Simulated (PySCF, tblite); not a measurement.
# CH11Ge2NSi: geometry, infrared bands and NMR shifts

Wanted: the infrared bands and NMR shifts of CH11Ge2NSi (`[SiH3][C@@H]([GeH3])[NH][GeH3]`), by calculation.

Programs: tblite 0.8.0 and PySCF 2.14.0, with density-fitted response routines of our own. Each step states its level of theory. These are calculated values for one molecule in the gas phase, unless marked as measured. Atoms are numbered from 0 throughout.

## Step 1: Starting geometry

16 atoms, charge 0, multiplicity 1; geometry from: force field or distance geometry start.

Bonds of the start (Å): Si0–C1 1.88, C1–Ge2 1.93, C1–N3 1.43, N3–Ge4 1.84, Si0–H5 1.47, Si0–H6 1.49, Si0–H7 1.45, C1–H8 1.10, Ge2–H9 1.56, Ge2–H10 1.55, Ge2–H11 1.56, N3–H12 1.00, Ge4–H13 1.56, Ge4–H14 1.56, Ge4–H15 1.55.

## Step 2: Relaxing the molecule with GFN2-xTB

Job settings and geometry (Å):

```
{"job": {"kind": "relax", "xc": "GFN2-xTB", "basis": "xTB"}, "charge": 0, "multiplicity": 1}
Si    -1.200100    -1.396900     0.181300
C     -0.423100    -0.053600    -0.887500
Ge    -0.941200     1.630100    -0.106100
N      0.987600    -0.247800    -0.965100
Ge     1.938800    -0.231800     0.606400
H     -0.941400    -1.057000     1.585000
H     -2.660900    -1.251400    -0.055200
H     -0.742700    -2.731400    -0.159100
H     -0.850800    -0.164200    -1.891800
H     -1.797000     1.350300     1.163500
H      0.276200     2.504600     0.291400
H     -1.881800     2.362700    -1.115200
H      1.456700    -0.032800    -1.816500
H      3.065000     0.846900     0.514100
H      1.055800     0.076000     1.856600
H      2.651200    -1.594900     0.786800
```

The run is started by

```
> OMP_NUM_THREADS=1 python probes_run.py task.json out
```

The driver reads the jobs from task.json and runs them one after another.

The program printed:

```text
step      E/eV     max force
  0    -440.89318    2.024
  1    -441.02232    0.836
  2    -441.11329    0.598
  3    -441.14486    0.496
  4    -441.18126    0.608
  5    -441.20948    0.412
  6    -441.23462    0.349
  7    -441.24857    0.323
  8    -441.26030    0.367
  9    -441.27073    0.346
 10    -441.27889    0.293
 11    -441.28501    0.174
 12    -441.29029    0.178
 13    -441.29548    0.199
 14    -441.30091    0.262
 15    -441.30660    0.219
 16    -441.31205    0.169
 17    -441.31656    0.152
 18    -441.31990    0.148
 19    -441.32238    0.127
 20    -441.32483    0.118
 21    -441.32816    0.151
 22    -441.33220    0.164
 23    -441.33565    0.133
 24    -441.33782    0.109
 25    -441.33924    0.111
 26    -441.34056    0.088
 27    -441.34205    0.101
 28    -441.34339    0.090
 29    -441.34451    0.092
 30    -441.34554    0.097
 31    -441.34652    0.070
 32    -441.34736    0.085
 33    -441.34801    0.084
 34    -441.34859    0.060
 35    -441.34929    0.077
 36    -441.35012    0.072
 37    -441.35097    0.101
 38    -441.35194    0.124
 39    -441.35345    0.126
 40    -441.35621    0.205
 41    -441.36076    0.276
 42    -441.36662    0.268
 43    -441.37287    0.205
 44    -441.37841    0.206
 45    -441.37854    0.603
 46    -441.38939    0.296
 47    -441.39668    0.248
 48    -441.40767    0.231
 49    -441.40977    0.146
 50    -441.41181    0.164
 51    -441.41473    0.225
 52    -441.41873    0.199
 53    -441.42128    0.119
 54    -441.42328    0.118
 55    -441.42452    0.109
 56    -441.42573    0.083
 57    -441.42708    0.099
 58    -441.42860    0.120
 59    -441.42993    0.104
 60    -441.43084    0.072
 61    -441.43147    0.059
 62    -441.43212    0.071
 63    -441.43301    0.073
 64    -441.43412    0.089
 65    -441.43517    0.089
 66    -441.43601    0.065
 67    -441.43674    0.052
 68    -441.43761    0.073
 69    -441.43853    0.074
 70    -441.43928    0.076
 71    -441.43996    0.070
 72    -441.44068    0.060
 73    -441.44162    0.070
 74    -441.44264    0.064
 75    -441.44346    0.064
 76    -441.44410    0.052
 77    -441.44479    0.050
 78    -441.44552    0.066
 79    -441.44614    0.057
 80    -441.44654    0.051
 81    -441.44684    0.039
 82    -441.44719    0.064
 83    -441.44765    0.062
 84    -441.44823    0.066
 85    -441.44854    0.046
 86    -441.44893    0.049
 87    -441.44933    0.049
 88    -441.44970    0.055
 89    -441.44997    0.053
 90    -441.45026    0.042
 91    -441.45069    0.054
 92    -441.45141    0.083
 93    -441.45233    0.092
 94    -441.45315    0.069
 95    -441.45368    0.042
 96    -441.45396    0.040
 97    -441.45421    0.048
 98    -441.45470    0.051
 99    -441.45555    0.075
100    -441.45674    0.081
101    -441.45784    0.082
102    -441.45863    0.061
103    -441.45920    0.068
104    -441.46004    0.086
105    -441.46187    0.112
106    -441.46426    0.115
107    -441.46681    0.116
108    -441.46837    0.126
109    -441.46574    0.257
110    -441.47103    0.088
111    -441.47190    0.086
112    -441.47429    0.074
113    -441.47592    0.117
114    -441.47794    0.105
115    -441.47916    0.096
116    -441.47982    0.056
117    -441.48019    0.041
118    -441.48053    0.036
119    -441.48080    0.040
120    -441.48109    0.040
121    -441.48138    0.036
122    -441.48175    0.030
123    -441.48203    0.027
124    -441.48221    0.022
125    -441.48231    0.019
126    -441.48240    0.020
127    -441.48251    0.024
128    -441.48268    0.030
129    -441.48295    0.039
130    -441.48328    0.040
131    -441.48352    0.027
132    -441.48363    0.022
133    -441.48369    0.020
134    -441.48375    0.019
135    -441.48385    0.025
136    -441.48400    0.035
137    -441.48420    0.039
138    -441.48439    0.033
139    -441.48452    0.026
140    -441.48460    0.026
141    -441.48469    0.028
142    -441.48483    0.028
143    -441.48500    0.026
144    -441.48514    0.034
145    -441.48526    0.039
146    -441.48539    0.038
147    -441.48553    0.031
148    -441.48568    0.030
149    -441.48578    0.023
150    -441.48585    0.023
151    -441.48591    0.018
152    -441.48597    0.019
153    -441.48603    0.021
154    -441.48610    0.019
155    -441.48618    0.023
156    -441.48628    0.022
157    -441.48635    0.019
158    -441.48641    0.016
159    -441.48646    0.014
160    -441.48651    0.020
161    -441.48658    0.023
162    -441.48665    0.023
163    -441.48673    0.023
164    -441.48677    0.016
165    -441.48680    0.008
```

Step by step: (not every step is listed)

| step | energy from step 0 (eV) | largest force (eV/Å) |
| --- | --- | --- |
| 0 | 0.0000 | 2.0244 |
| 1 | -0.1291 | 0.8361 |
| 2 | -0.2201 | 0.5976 |
| 3 | -0.2517 | 0.4965 |
| 4 | -0.2881 | 0.6078 |
| 5 | -0.3163 | 0.4118 |
| 6 | -0.3414 | 0.3494 |
| 7 | -0.3554 | 0.3234 |
| 8 | -0.3671 | 0.3675 |
| 23 | -0.4425 | 0.1330 |
| 38 | -0.4588 | 0.1235 |
| 53 | -0.5281 | 0.1190 |
| 68 | -0.5444 | 0.0732 |
| 83 | -0.5545 | 0.0617 |
| 98 | -0.5615 | 0.0513 |
| 113 | -0.5827 | 0.1166 |
| 128 | -0.5895 | 0.0304 |
| 143 | -0.5918 | 0.0260 |
| 158 | -0.5932 | 0.0158 |
| 160 | -0.5933 | 0.0204 |
| 161 | -0.5934 | 0.0231 |
| 162 | -0.5935 | 0.0234 |
| 163 | -0.5936 | 0.0228 |
| 164 | -0.5936 | 0.0163 |
| 165 | -0.5936 | 0.0075 |

Distances of close pairs at the start and the end, largest changes first:

| bond | before (Å) | after (Å) | change (Å) |
| --- | --- | --- | --- |
| C1–Ge2 | 1.927 | 1.998 | +0.071 |
| Ge4–H13 | 1.562 | 1.495 | -0.067 |
| Ge2–H11 | 1.562 | 1.499 | -0.063 |
| Ge2–H9 | 1.556 | 1.500 | -0.056 |
| Ge4–H15 | 1.549 | 1.494 | -0.055 |
| Ge4–H14 | 1.561 | 1.510 | -0.051 |
| Ge2–H10 | 1.551 | 1.509 | -0.042 |
| N3–Ge4 | 1.837 | 1.805 | -0.032 |

The next job starts from the end point, and lists it.

## Step 3: Harmonic vibrations with GFN2-xTB

Job settings and geometry (Å):

```
{"job": {"kind": "ir", "xc": "GFN2-xTB", "basis": "xTB"}, "charge": 0, "multiplicity": 1}
Si    -1.186935    -1.484513     0.032730
C     -0.350615    -0.011338    -0.839216
Ge    -1.158748     1.697749    -0.192656
N      1.098579    -0.036188    -0.735134
Ge     2.035014    -0.383576     0.768436
H     -1.052738    -1.347220     1.487363
H     -2.602707    -1.431211    -0.345139
H     -0.571537    -2.730376    -0.429476
H     -0.609494    -0.084770    -1.905967
H     -0.997518     1.886335     1.286926
H     -0.469236     2.879264    -0.828632
H     -2.621314     1.827777    -0.494112
H      1.504701     0.716343    -1.280918
H      3.459539    -0.199285     0.352691
H      1.745376     0.510376     1.950512
H      1.770033    -1.800422     1.161183
```

The program printed:

```text
mode    cm-1     km/mol
  1      50.1      0.26
  2      96.1      0.18
  3     108.3      0.05
  4     141.3      0.25
  5     144.9      0.07
  6     191.7      0.81
  7     217.8      4.66
  8     313.0     10.07
  9     414.2      3.75
 10     446.4     45.91
 11     481.1      8.09
 12     509.7     44.35
 13     540.5    183.68
 14     548.1     17.28
 15     597.8    252.13
 16     626.8    133.10
 17     664.6     91.90
 18     744.1    372.61
 19     761.3    363.90
 20     766.0     90.68
 21     773.7    347.79
 22     780.2     58.62
 23     809.0    223.12
 24     823.4    206.71
 25     849.2     75.60
 26     852.3    184.23
 27     868.6    130.57
 28    1068.5     25.66
 29    1105.8     63.37
 30    1219.0     25.52
 31    1322.2     28.34
 32    1895.7    149.44
 33    1904.0    274.69
 34    2003.3    369.81
 35    2013.0    421.59
 36    2037.9    441.05
 37    2067.6    525.55
 38    2218.9    243.87
 39    2234.9    334.27
 40    2251.4    363.66
 41    2828.8     76.71
 42    3339.7      9.37
```

The strongest bands and the atoms that carry them (share of the mass-weighted mode):

| cm⁻¹ | km/mol | atoms |
| --- | --- | --- |
| 744 | 372.6 | H10 17 %, H9 15 %, C1 14 %, H11 14 % |
| 761 | 363.9 | H6 34 %, H7 23 % |
| 774 | 347.8 | H5 18 %, C1 14 %, H7 10 % |
| 2003 | 369.8 | H9 37 %, H10 35 %, H11 21 % |
| 2013 | 421.6 | H15 44 %, H13 40 % |
| 2038 | 441.1 | H11 51 %, H9 43 % |
| 2068 | 525.5 | H13 49 %, H15 49 % |
| 2251 | 363.7 | H7 93 % |

## Step 4: Nuclear shieldings: PBE0/pcSseg-1

The job, as its differences from that of step 3:

```diff
@@ -1,2 +1,2 @@
-{"job": {"kind": "ir", "xc": "GFN2-xTB", "basis": "xTB"}, "charge": 0, "multiplicity": 1}
+{"job": {"kind": "nmr", "xc": "PBE0", "basis": "pcSseg-1"}, "charge": 0, "multiplicity": 1}
 Si    -1.186935    -1.484513     0.032730
```

With the program's defaults for keys left out, this is: GIAO PBE0/pcSseg-1 NMR shielding, non-relativistic, gas phase.

The program printed:

```text
coarse grid: 58736 points
cycle   1  E = -4541.6095732813  dE = -1.148e+00  |g| = 1.210e+00  |ddm| = 3.732e+00
cycle   2  E = -4541.5383412995  dE =  7.123e-02  |g| = 1.268e+00  |ddm| = 1.210e+00
cycle   3  E = -4541.6946061785  dE = -1.563e-01  |g| = 2.188e-01  |ddm| = 9.198e-01
cycle   4  E = -4541.7040941815  dE = -9.488e-03  |g| = 8.308e-02  |ddm| = 2.656e-01
cycle   5  E = -4541.7054034688  dE = -1.309e-03  |g| = 6.530e-03  |ddm| = 7.827e-02
cycle   6  E = -4541.7054114860  dE = -8.017e-06  |g| = 1.625e-03  |ddm| = 8.933e-03
final grid: 119296 points
cycle   7  E = -4541.7053184304  dE =  6.937e-08  |g| = 1.843e-03  |ddm| = 4.124e-03
cycle   8  E = -4541.7053178410  dE =  5.893e-07  |g| = 2.535e-03  |ddm| = 4.316e-03
cycle   9  E = -4541.7053192076  dE = -1.367e-06  |g| = 2.839e-04  |ddm| = 2.402e-03
cycle  10  E = -4541.7053192262  dE = -1.860e-08  |g| = 6.579e-05  |ddm| = 3.300e-04
cycle  11  E = -4541.7053192271  dE = -8.358e-10  |g| = 7.169e-06  |ddm| = 5.976e-05
converged SCF energy = -4541.7053192271

GIAO shielding tensors (ppm)
atom      isotropic    diamagn.    paramagn.     s11        s22        s33       span
  0 Si     417.446     879.978    -462.532    377.727    411.553    463.058     85.330
  1 C      155.928     248.909     -92.981    121.971    146.830    198.983     77.012
  2 Ge    1572.653    2756.809   -1184.156   1447.401   1563.416   1707.140    259.739
  3 N      250.606     323.981     -73.375    204.086    237.380    310.352    106.266
  4 Ge    1488.891    2756.950   -1268.059   1352.183   1459.267   1655.223    303.039
  5 H       27.356      29.933      -2.577     24.551     26.346     31.170      6.618
  6 H       27.802      29.384      -1.582     23.855     26.151     33.399      9.544
  7 H       27.260      29.255      -1.995     23.882     24.730     33.166      9.284
  8 H       28.280      30.804      -2.524     23.237     27.418     34.185     10.948
  9 H       27.878      30.167      -2.289     21.263     24.321     38.051     16.788
 10 H       28.224      29.947      -1.723     21.939     23.141     39.592     17.653
 11 H       28.039      29.767      -1.728     20.816     22.939     40.362     19.547
 12 H       31.779      34.124      -2.345     20.419     32.226     42.693     22.274
 13 H       27.680      29.098      -1.418     20.812     22.612     39.616     18.803
 14 H       26.861      29.655      -2.793     19.361     23.453     37.770     18.408
 15 H       27.254      29.657      -2.404     20.120     23.720     37.921     17.801
```

Wall time 42 s (1 thread of Arm Neoverse V2, shared host); peak memory 1.1 GiB.

Shifts follow as δ = σ(reference) − σ, with reference shieldings (ppm) from runs at the same level and on the same kind of geometry: 1H TMS 31.72, 13C TMS 186.9, 29Si TMS 349.2, 15N NH3 267.7, 73Ge GeMe4 1331. The references are single molecules in the gas phase, so shifts against H2O, NH3, PH3, H3PO4 or CFCl3 are not on the usual liquid scales and can be off by tens of ppm. Atoms listed in one row are averaged.

| atoms | environment | σ (ppm) | δ (ppm) |
| --- | --- | --- | --- |
| C1 | sp3 CH bonded to Ge and N and Si | 155.9 | 31.0 |
| H13, H14, H15 | hydrogen on a germanium bonded to N | 27.27 | 4.45 |
| H5, H6, H7 | hydrogen on a silicon bonded to C | 27.47 | 4.24 |
| H9, H10, H11 | hydrogen on a germanium bonded to C | 28.05 | 3.67 |
| H8 | hydrogen on an sp3 CH bonded to Ge and N and Si | 28.28 | 3.44 |
| H12 | hydrogen on a nitrogen bonded to C, Ge | 31.78 | -0.06 |
| Si0 | silicon bonded to C, 3 H | 417.4 | -68.3 |
| Ge4 | germanium bonded to N, 3 H | 1489 | -158 |
| Ge2 | germanium bonded to C, 3 H | 1573 | -242 |
| N3 | nitrogen bonded to C, Ge, H | 250.6 | 17.1 |

The run also stored atomic charges by several schemes (e):

| atoms | Mulliken | IAO | Hirshfeld | ESP fit |
| --- | --- | --- | --- | --- |
| Si0 | 0.48 | 0.58 | 0.29 | 0.28 |
| C1 | -0.49 | -0.48 | -0.14 | -0.03 |
| Ge2 | 0.20 | 0.42 | 0.27 | 0.20 |
| N3 | -0.69 | -0.63 | -0.25 | -0.73 |
| Ge4 | 0.41 | 0.61 | 0.34 | 0.40 |

Mayer bond orders: Si0–C1 0.88, C1–Ge2 0.90, C1–N3 0.93, N3–Ge4 0.90.

The fields below are evaluated on a grid from the run's orbitals.

Frontier orbitals at PBE0/pcSseg-1, with the share of their density that lies nearest to each atom:

| orbital | energy (eV) | lies on |
| --- | --- | --- |
| HOMO | -6.41 | N3 50 %; C1 11 %; Ge2 9 % |
| LUMO | 0.10 | H12 10 %; 5 H atoms about 7 % each; N3 7 % |

ELF in a plane through or near 6 of the atoms.

Values, 10 rows by 14 columns:
```
0.00 0.00 0.00 0.00 0.00 0.00 0.00 0.00 0.00 0.00 0.00 0.00 0.00 0.00
0.00 0.00 0.00 0.00 0.00 0.00 0.00 0.00 0.03 0.07 0.00 0.00 0.00 0.00
0.00 0.00 0.00 0.00 0.00 0.00 0.00 0.11 0.93 0.98 0.28 0.00 0.00 0.00
0.00 0.00 0.62 0.75 0.23 0.09 0.02 0.07 0.43 0.30 0.28 0.32 0.02 0.00
0.00 0.03 0.83 0.84 0.54 0.15 0.34 0.16 0.21 0.61 0.98 1.00 0.57 0.00
0.00 0.00 0.07 0.45 0.25 0.17 0.07 0.47 0.50 0.24 0.81 0.95 0.07 0.00
0.00 0.00 0.14 1.00 1.00 0.23 0.19 0.13 0.09 0.77 0.17 0.00 0.00 0.00
0.00 0.00 0.00 0.08 0.04 0.04 0.69 0.22 0.71 1.00 1.00 0.04 0.00 0.00
0.00 0.00 0.00 0.00 0.00 0.07 0.54 0.27 0.14 0.72 0.30 0.00 0.00 0.00
0.00 0.00 0.00 0.00 0.00 0.00 0.00 0.00 0.00 0.00 0.00 0.00 0.00 0.00
```
The map spans 11.7 Å across and 10.6 Å up, centred on the molecule. Atoms in the plane (x, y in Å): Si0 (0.5, -1.8), Ge2 (1.7, 1.1), Ge4 (-2.2, 0.4), H6 (1.9, -2.3), H11 (3.1, 0.7), H15 (-2.5, -1.0).

On the surface of density 0.002 e/bohr³ the electrostatic potential runs from -0.99 V near N3 to 1.37 V near H12.

## Step 5: Summary of results

| quantity | value |
| --- | --- |
| strongest single infrared mode (GFN2-xTB) | 2068 cm⁻¹, 526 km/mol |
| zero-point energy (GFN2-xTB) | 62.4 kcal/mol |
| 13C shifts against TMS (PBE0/pcSseg-1) | 31.0 ppm |
| 1H shifts against TMS (PBE0/pcSseg-1, means over atoms taken as alike) | 4.45, 4.24, 3.67, 3.44, -0.06 ppm |
| 29Si shifts against TMS (PBE0/pcSseg-1) | -68.3 ppm |
| 73Ge shifts against GeMe4 (PBE0/pcSseg-1) | -158, -242 ppm |
| 15N shifts against NH3 (PBE0/pcSseg-1) | 17.1 ppm |
| surface potential, least and greatest | -0.99 V and 1.37 V |

**Reading.** The optimisation took 165 steps and gained 0.594 eV; among the close pairs (by a distance rule), C1–Ge2 changed most, from 1.927 to 1.998 Å. All 42 modes are real, so the xTB geometry is a minimum. The strongest single mode, at 2068 cm⁻¹, moves mainly H13 and H15. GFN2-xTB is a fitted tight-binding method: band positions and strengths are rough. Its intensities can rank the bands wrongly. At PBE0/pcSseg-1: The largest span, 303 ppm, is at Ge4, where the paramagnetic term is -1268 ppm. Spin-orbit coupling is left out, which matters for shieldings and couplings at and beside the heavy atoms.
